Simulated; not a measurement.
# GePHF (doublet): geometry optimisation

Computed with an electronic-structure code, Gaussian basis. Level: UKS PBE0/def2-TZVP.

**1. The starting structure**

4 atoms, charge 0, spin multiplicity 2.

Atoms are counted from 1 here; the program's logs count them from 0.

Bond lengths: F1–P2 1.656 Å, P2–Ge3 2.329 Å, Ge3–H4 1.622 Å. Angles: F1–P2–Ge3 96.6°, P2–Ge3–H4 85.3°.

The start was built by rule and, where that kept it together, relaxed with GFN2-xTB. Sticks and bond lists go by distance. No spin-orbit coupling is included. 

**2. The run**

Contents of in.yaml:

```yaml
crystal:
  periodic: [false, false, false]
  atoms:
    - {symbol: F, position_ang: [-2.065179, -0.326477, -0.000386]}
    - {symbol: P, position_ang: [-1.003139, 0.944556, 0.007592]}
    - {symbol: Ge, position_ang: [0.944020, -0.332523, -0.003221]}
    - {symbol: H, position_ang: [1.718809, 1.091870, 0.006105]}
basis:
  gaussian: {orbitals: def2-TZVP}
magnetization: {spin_polarized: true, initial_magnetization: 1}
hamiltonian: {xc: pbe0}
relax: {f_tol: 0.004, max_steps: 80}
```

On the command line:

```bash
$ dft run in.yaml --threads 1 --pin off --events-out ev --progress --plain --max-ram 2176MiB
```

**Question.** How long does this run take on 1 thread of Arm Neoverse N1, shared host, and how much memory does it need?

About 4 min, with a peak of 0.46 GiB.
